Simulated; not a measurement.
# AlP: the cost of one run

Method: DFT HSE06, scalar-relativistic, plane waves, PAW.

## 1. The system as given

The structure is cubic, space group Fm-3m (No. 225). Conventional cell: a = 4.980 Å, b = 4.980 Å, c = 4.980 Å, α = 90.00°, β = 90.00°, γ = 90.00°. Al (site symmetry m-3m) is surrounded by 6 P at 2.49 Å. P (site symmetry m-3m) is surrounded by 6 Al at 2.49 Å.

As a file:

```cif
data_structure
_symmetry_space_group_name_H-M 'Fm-3m'
_symmetry_Int_Tables_number 225
_cell_length_a 4.9800
_cell_length_b 4.9800
_cell_length_c 4.9800
_cell_angle_alpha 90.000
_cell_angle_beta 90.000
_cell_angle_gamma 90.000
_cell_volume 123.51
loop_
_atom_site_label
_atom_site_type_symbol
_atom_site_symmetry_multiplicity
_atom_site_Wyckoff_symbol
_atom_site_fract_x
_atom_site_fract_y
_atom_site_fract_z
_atom_site_occupancy
Al1 Al 4 a 0.00000 0.00000 0.00000 1
P1 P 4 b 0.50000 0.00000 0.00000 1
```

The cell was made up by rule, so the compound may not exist in this form.

This is a trial structure, the rocksalt prototype, and another one may lie lower.

## 2. Coarse point 1 of the search for the rest volume

The input, input.yaml:

```yaml
crystal:
  lattice:
    - [0.0, 2.49, 2.49]
    - [2.49, 0.0, 2.49]
    - [2.49, 2.49, 0.0]
  atoms:
    - { symbol: Al, position: [0.0, 0.0, 0.0] }
    - { symbol: P, position: [0.5, 0.5, 0.5] }
basis:
  ecutwfc: 420
kpoints:
  mp_grid: { grid: [6, 6, 6] }
hamiltonian:
  xc: hse06
scf:
  occupations: { method: gaussian, width: 0.05 }
output:
  forces: true
  stress: true
  eigenvalues: true
```

Launch:

```console
> dft run input.yaml --threads 4 --pin off --max-ram 12288MiB --backend cpu --events-out ev --progress --plain --runs-dir out
```

What time and memory should one allow on 4 threads of Arm Neoverse V2, shared host?

About 3.9 s, with a peak of 0.8 GiB.
